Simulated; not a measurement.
# HfO2: properties of a relaxed candidate, part 3 of 3

This session takes a relaxed cell of HfO2 and sets out to see whether it has a gap, which orbitals make up the states near it and how charge is shared, tighten the relaxation and test it by its phonons.

DFT PBE, scalar-relativistic, plane waves, PAW. Earlier steps stand in the parts before.

## Step 6: Phonons at the zone centre

The input, input.yaml:

```yaml
crystal:
  lattice:
    - [-2.0093272361, 2.0093272361, 5.3234698388]
    - [2.0093272361, -2.0093272361, 5.3234698388]
    - [2.0093272361, 2.0093272361, -5.3234698388]
  atoms:
    - { symbol: Hf, position: [0.0, 0.0, 0.0] }
    - { symbol: Hf, position: [0.75, 0.25, 0.5] }
    - { symbol: O, position: [0.7983060598, 0.7983060598, 0.0] }
    - { symbol: O, position: [0.9516939402, 0.4516939402, 0.5] }
    - { symbol: O, position: [0.5483060598, 0.0483060598, 0.5] }
    - { symbol: O, position: [0.2016939402, 0.2016939402, 0.0] }
basis:
  ecutwfc: 420
kpoints:
  mp_grid: { grid: [8, 8, 8] }
hamiltonian:
  xc: pbe
scf:
  occupations: { method: fixed }
output:
  eigenvalues: true
phonons:
  method: dfpt
  dielectric: true
  rigid_motions: translations
  eigenvectors: true
```

Run with:

```console
dft run input.yaml --threads 4 --pin off --max-ram 8192MiB --backend cpu --events-out ev --progress --plain --runs-dir out
```

Standard output:

```text
Warning: RAYON_NUM_THREADS=4 ignored (pool sized by the plan → 4); use --threads N
Engine: dft, aarch64-unknown-linux-gnu
Pseudopotentials: kind: paw
Pseudopotential: Hf, paw, valence charge 26, recommended cutoff 420 eV (normal), Hf.paw
Pseudopotential: O, paw, valence charge 6, recommended cutoff 420 eV (normal), O.paw
Functional definition: PBE
  parameter kappa = 0.804
  parameter beta = 0.06672455060314922
  exchange = pbe_x(kappa = kappa, mu = beta*pi^2/3)
  correlation = pbe_c(beta = beta)
Crystal: 6 atoms, lattice volume = 85.972 Å³
Basis set: ecut = 420 eV, 1661 PW (Γ), exchange–correlation on 96×96×96 points (8 copies of the dense FFT grid, shifted against one another)
Bands: 46, of which v1, the nominal top of the filled ones, is band 38 counted from 1 (37 counted from 0)
Symmetry: 16 space group operations
k-points: 260 of 512 (irreducible under 1 space group operation, time reversal used)
Non-local potential: Hf, projectors of the file, l = 0: 3, l = 1: 2, l = 2: 2, l = 3: 3
Non-local potential: O, projectors of the file, l = 0: 2, l = 1: 2, l = 2: 1
PAW form: soft (Blöchl's): semilocal exchange-correlation on the pseudo side does not see the compensation charge
PAW one-centre angular grid: Hf, 590 points (default); XC on 64 Gauss nodes
PAW one-centre angular grid: O, 110 points (default); XC on 64 Gauss nodes
Initial density: superposition of atomic densities (neutral atoms: chi_scale 0, normalization atom), corrected by the library's trained network
Initial wavefunctions: pseudopotential atomic-orbital guess
Functional: x = pbe(κ = 0.804, μ = 0.2195149727645171), c = pbe(β = 0.06672455060314922)
SCF iter   1: F=—  HF=-33723.383262 eV  |F-HF|=—  |Δ(HF+E_count)|=         —  Δρ=2.25e-3  dr2=2.58e-3  ethr=1.77e-3  ⟨swp⟩=3.6  Hψ=34748  notcnv=0  defer=844
preconditioner: auto → Resta (q_TF=auto, 2.673 Å⁻¹)  ε∞=4.6  [insulator: Δε(μ)=4.450 eV  Ē_g=17.848 eV  n_scr=32 (ndim 8)  ℏωp=34.0 eV  f_vac=0.206  ε∞_Penn≈4.6]
SCF iter   2: F=—  HF=-33723.384829 eV  |F-HF|=—  |Δ(HF+E_count)|=   1.57e-3  Δρ=1.18e-3  dr2=5.31e-4  ethr=3.39e-6  ⟨swp⟩=2.5  Hψ=23798  notcnv=0  defer=1560
SCF iter   3: F=—  HF=-33723.385434 eV  |F-HF|=—  |Δ(HF+E_count)|=   6.05e-4  Δρ=5.47e-4  dr2=1.51e-4  ethr=6.98e-7  ⟨swp⟩=2.0  Hψ=15042  notcnv=0  defer=1516
SCF iter   4: F=—  HF=-33723.385685 eV  |F-HF|=—  |Δ(HF+E_count)|=   2.51e-4  Δρ=6.82e-5  dr2=3.38e-6  ethr=1.98e-7  ⟨swp⟩=2.0  Hψ=19874  notcnv=0  defer=1409
SCF iter   5: F=—  HF=-33723.385638 eV  |F-HF|=—  |Δ(HF+E_count)|=   4.73e-5  Δρ=5.11e-5  dr2=1.42e-6  ethr=4.45e-9  ⟨swp⟩=2.0  Hψ=21129  notcnv=0  defer=508
SCF iter   6: F=—  HF=-33723.385639 eV  |F-HF|=—  |Δ(HF+E_count)|=   1.39e-6  Δρ=1.23e-5  dr2=1.14e-7  ethr=1.87e-9  ⟨swp⟩=2.0  Hψ=19142  notcnv=0  defer=508
SCF iter   7: F=—  HF=-33723.385639 eV  |F-HF|=—  |Δ(HF+E_count)|=   1.28e-7  Δρ=3.41e-6  dr2=1.03e-8  ethr=1.50e-10  ⟨swp⟩=2.0  Hψ=20490  notcnv=0  defer=508
SCF iter   8: F=—  HF=-33723.385639 eV  |F-HF|=—  |Δ(HF+E_count)|=   1.13e-8  Δρ=5.00e-7  dr2=3.20e-10  ethr=1.35e-11  ⟨swp⟩=2.0  Hψ=20838  notcnv=0  defer=508
SCF iter   9: F=-33723.385639 eV  HF=-33723.385639 eV  |F-HF|=1.09e-10  |Δ(HF+E_count)|=  6.11e-10  Δρ=2.13e-7  dr2=6.37e-11  ethr=1.00e-12  ⟨swp⟩=12.7  Hψ=70955  notcnv=0
SCF 1 converged in 9 iterations: F = -33723.385639 eV  dr2 = 6.37e-11
NSCF: frozen V_eff on 3 k-points
DFPT response loops at Γ: preconditioner auto → none (the input reference at scf.mixing.eps_inf says where Resta's filter doesn't serve); β = 0.50; Broyden in place of MSR1
SCF converged after 9 iterations
Free energy (F): -33723.385639 eV
Harris-Foulkes:  -33723.385639 eV  (|F-HF|=1.09e-10)
Internal energy: -33723.385639 eV  (E = F + TS)
E sigma→0 (E₀):  -33723.385639 eV
Fermi energy:    9.656029 eV
--- Per-component energies (eV) ---
  E_band       = -297.433673
  E_kinetic    = 1540.325133
  E_local      = -14610.026588  (includes V_loc(G=0)·N_el)
  E_nonlocal   = -2293.718065
  E_hartree    = 6633.585553
  E_xc         = -893.977201
  E_vxc        = -907.190634  (∫ρ·V_xc dr)
  E_paw        = -14487.217767  (= ΣΔE_a)
  E_vpaw       = 2705.995927  (= ΣTr[D̂ρ^β])
  E_aug_tail   = 0.009863  (compensation charges beyond the density's cutoff)
  E_ewald      = -9612.366568
  E_smearing   = -0.000000  (= −TS)
  E_closure    = 0.000000  (closes the sum)
  Σ components = -33723.385639   (vs F -33723.385639, Δ=0.00e0)
--- Band table (eV; the first three rows and the last of 260) ---
  k-point 0: bands = ["-50.2523", "-50.2265", "-19.3243", "-19.0062", "-19.0062", "-18.9288", "-18.9288", "-18.8061", "-7.3590", "-6.5734", "-6.2931", "-6.2798", "-0.1194", "-0.1194", "-0.1120", "-0.1120", "-0.1045", "-0.0882", "-0.0882", "-0.0846", "-0.0829", "-0.0773", "-0.0727", "-0.0727", "-0.0597", "-0.0445", "6.0973", "6.6286", "6.6286", "7.0969", "7.7585", "8.1986", "8.1986", "8.9732", "9.2196", "9.2196", "9.3892", "9.3892", "14.0816", "15.0447", "15.3317", "16.6336", "16.6336", "16.7583", "16.7583", "18.3664"]
  k-point 1: bands = ["-50.2510", "-50.2272", "-19.3228", "-19.0440", "-19.0245", "-18.9545", "-18.9315", "-18.8035", "-7.2094", "-6.4680", "-6.2115", "-6.1946", "-0.1266", "-0.1128", "-0.1127", "-0.1109", "-0.1049", "-0.0973", "-0.0922", "-0.0857", "-0.0847", "-0.0737", "-0.0728", "-0.0679", "-0.0525", "-0.0286", "6.1273", "6.1512", "6.4108", "7.0866", "7.9284", "8.1223", "8.3794", "8.8390", "8.8846", "8.9091", "9.1093", "9.5053", "14.6339", "15.3700", "15.6405", "16.1803", "16.3034", "16.3871", "16.6196", "18.6618"]
  k-point 2: bands = ["-50.2475", "-50.2293", "-19.3195", "-19.1287", "-19.0669", "-19.0159", "-18.9302", "-18.8106", "-6.8233", "-6.2230", "-6.0080", "-5.9859", "-0.1374", "-0.1161", "-0.1143", "-0.1081", "-0.0996", "-0.0969", "-0.0940", "-0.0914", "-0.0844", "-0.0724", "-0.0698", "-0.0557", "-0.0431", "-0.0049", "5.5684", "6.0421", "6.2106", "7.1923", "7.4316", "7.8509", "7.8960", "7.9376", "8.4591", "8.8827", "9.3149", "9.5792", "15.2805", "15.5647", "15.7253", "15.9490", "15.9840", "17.0431", "17.1072", "18.9085"]
  k-point 259: bands = ["-50.2394", "-50.2394", "-19.0733", "-19.0733", "-19.0324", "-19.0324", "-18.9020", "-18.9020", "-6.8106", "-6.8106", "-6.4444", "-6.4444", "-0.1084", "-0.1084", "-0.1043", "-0.1043", "-0.0946", "-0.0946", "-0.0946", "-0.0946", "-0.0855", "-0.0855", "-0.0739", "-0.0739", "-0.0632", "-0.0632", "6.4595", "6.4595", "6.6152", "6.6152", "8.2292", "8.2292", "8.4750", "8.4750", "8.9333", "8.9333", "9.6560", "9.6560", "14.6511", "14.6511", "16.4086", "16.4086", "16.6957", "16.6957", "17.0111", "17.0111"]
--- Phonons (Γ-DFPT): 5 representative perturbations + reference, on 260 of 512 k-points (Σ response iterations 23) ---
  k mesh reduced under 1 symmetry operation, with k and −k counted as one. Each operation leaves every solved perturbation unchanged. A smaller set is not considered because the run solves the response to a homogeneous field
  ASR residual: 5.496e-5 → 0.000e0 eV/Å²; symmetrization residual: 6.627e-6 eV/Å²
  ASR residual per site (eV/Å²): 3.46e-5 3.46e-5 5.50e-5 5.50e-5 5.50e-5 5.50e-5
  Γ frequencies (cm⁻¹): 0.00 0.00 0.00 110.62 110.62 161.64 161.64 213.91 262.93 262.93 345.12 453.59 453.59 481.65 509.31 533.07 626.66 626.66
  ε∞ (high-frequency dielectric tensor):
        4.153629    -0.000000    -0.000000
        0.000000     4.153629     0.000000
        0.000000    -0.000000     4.057305
  ε⁰ (static dielectric tensor: ions relaxed, cell fixed):
       14.517237     0.000000     0.000000
        0.000000    14.517237     0.000000
        0.000000     0.000000    12.691258
  ε⁰ − ε∞ (ionic part):
       10.363608     0.000000     0.000000
        0.000000    10.363608     0.000000
        0.000000     0.000000     8.633953
  softest optical mode at Γ: 110.62 cm⁻¹; the repairs (sum rule, projections) moved no ω² at Γ by more than (1.72 cm⁻¹)²
  Born effective charges Z* (e; rows j = field, columns β = displacement):
    site 0:
         5.21931   -0.00000   -0.00000
        -0.00000    5.21931    0.00000
        -0.00000    0.00000    4.93714
    site 1:
         5.21931   -0.00000   -0.00000
         0.00000    5.21931   -0.00000
         0.00000   -0.00000    4.93714
    site 2:
        -4.20399    0.00000    0.00000
         0.00000   -1.01532   -0.00000
         0.00000    0.00000   -2.46857
    site 3:
        -4.20399   -0.00000    0.00000
        -0.00000   -1.01532    0.00000
        -0.00000   -0.00000   -2.46857
    site 4:
        -1.01532    0.00000   -0.00000
        -0.00000   -4.20399   -0.00000
        -0.00000    0.00000   -2.46857
    site 5:
        -1.01532    0.00000   -0.00000
         0.00000   -4.20399   -0.00000
         0.00000   -0.00000   -2.46857
  Z* charge neutrality: 5.913e-5 e pre-enforcement
  k-mesh period / interband length: 32.1 Å / 1.28 Å = 25.09 at k = (0.3750, -0.3750, 0.3750), direct gap 5.570 eV — 14 or more, which is no proof of convergence
  optical modes at Γ without the LO–TO term, one row a degenerate level:
      ω (cm⁻¹)  modes    IR ((D/Å)²/amu)
        110.62      2             0.0000
        161.64      2             0.0000
        213.91      1             0.0000
        262.93      2            25.2610
        345.12      1            41.4510
        453.59      2            96.7118
        481.65      1             0.0000
        509.31      1             0.0000
        533.07      1             0.0000
        626.66      2             0.0000
  optical modes at Γ + LO–TO along q̂ = [1.0000, 0.0000, 0.0000]:
      ω (cm⁻¹)  modes    IR ((D/Å)²/amu)
        110.62      2             0.0000
        161.64      2             0.0000
        213.91      1             0.0000
        262.93      1            12.6305
        301.05      1             0.9049
        345.12      1            41.4510
        453.59      1            48.3559
        481.65      1             0.0000
        509.31      1             0.0000
        533.07      1             0.0000
        626.66      2             0.0000
        740.61      1            60.0815
  optical modes at Γ + LO–TO along q̂ = [0.0000, 1.0000, 0.0000]:
      ω (cm⁻¹)  modes    IR ((D/Å)²/amu)
        110.62      2             0.0000
        161.64      2             0.0000
        213.91      1             0.0000
        262.93      1            12.6305
        301.05      1             0.9049
        345.12      1            41.4510
        453.59      1            48.3559
        481.65      1             0.0000
        509.31      1             0.0000
        533.07      1             0.0000
        626.66      2             0.0000
        740.61      1            60.0815
  optical modes at Γ + LO–TO along q̂ = [0.0000, 0.0000, 1.0000]:
      ω (cm⁻¹)  modes    IR ((D/Å)²/amu)
        110.62      2             0.0000
        161.64      2             0.0000
        213.91      1             0.0000
        262.93      2            25.2610
        453.59      2            96.7118
        481.65      1             0.0000
        509.31      1             0.0000
        533.07      1             0.0000
        610.38      1            41.4510
        626.66      2             0.0000
```

Wall time 9.5 min (4 threads of Arm Neoverse V1, shared host); peak memory 4 GiB.

Optical levels at the zone centre, without the three acoustic modes and without the macroscopic field of LO modes (i: imaginary):

```
cm⁻¹   meV  modes  IR intensity ((D/Å)²/amu)
 111  13.7      2                       0.00
 162  20.0      2                       0.00
 214  26.5      1                       0.00
 263  32.6      2                      25.26
 345  42.8      1                      41.45
 454  56.2      2                      96.71
 482  59.7      1                       0.00
 509  63.1      1                       0.00
 533  66.1      1                       0.00
 627  77.7      2                       0.00
```

Displacements in the lowest optical mode (111 cm⁻¹), eigenvector over the root of the mass, scaled so that the longest move is 1. It is one member of a degenerate level, so its direction within the level is arbitrary.

```
atom      x      y     z
 Hf1  -0.98   0.18  0.00
 Hf2   0.98  -0.18  0.00
  O3   0.40  -0.18  0.00
  O4  -0.40   0.18  0.00
  O5  -0.98   0.07  0.00
  O6   0.98  -0.07  0.00
```

Displacements in the highest mode (627 cm⁻¹), eigenvector over the root of the mass, scaled so that the longest move is 1. It is one member of a degenerate level, so its direction within the level is arbitrary.

```
atom      x     y     z
 Hf1   0.03  0.00  0.00
 Hf2  -0.03  0.00  0.00
  O3   1.00  0.00  0.00
  O4  -1.00  0.00  0.00
  O5   0.08  0.00  0.00
  O6  -0.08  0.00  0.00
```

Born effective charges (e), diagonal parts, one row a distinct site:

| atom | Z*xx | Z*yy | Z*zz | mean |
| --- | --- | --- | --- | --- |
| Hf1 | 5.22 | 5.22 | 4.94 | 5.13 |
| O3 | -4.20 | -1.02 | -2.47 | -2.56 |

Each polar mode adds Δε = (4.92064×10⁷/V)·S/ν² along x (S its oscillator strength in e²/amu, ν in cm⁻¹, V = 85.97 Å³):

```
ν (cm⁻¹)    S_xx    Δε
   262.9  0.5475  4.53
   453.6  2.0960  5.83
```

The sum is 10.36; with ε∞,xx = 4.15 that makes 14.52, and the run's static tensor has 14.52.

For a wave vector along x the longitudinal modes lie at 301, 741 cm⁻¹. The Lyddane–Sachs–Teller product Π(ν_LO/ν_TO)² = 3.50 matches ε0/ε∞ = 3.50.

## Step 7: What came out

The summary covers parts 1 to 3.

```
                                 quantity                          value
                                      gap  4.43 eV, indirect on the path
                            Bader charges            Hf +2.64, O -1.32 e
optical modes at Γ (without the LO field)                111 to 627 cm⁻¹
                     ε∞, principal values               4.06, 4.15, 4.15
                    ε0 with the ions free               12.7, 14.5, 14.5
                        mean Born charges            Hf +5.13, O -2.56 e
                   LO modes for q along x                  301, 741 cm⁻¹
```

**Reading.** The gap is 4.43 eV, with the valence top at M and the conduction bottom at Γ on the path. Of the projected weight, the top eV of the valence band is O 2p (94 %), and the lowest eV of the conduction band Hf 5d (92 %). By Bader's charges (2.6 e at most) the bonding is polar. No zone-centre mode is imaginary. That tests stability at Γ alone. These runs have no spin-orbit coupling; with Hf it would split and shift bands.
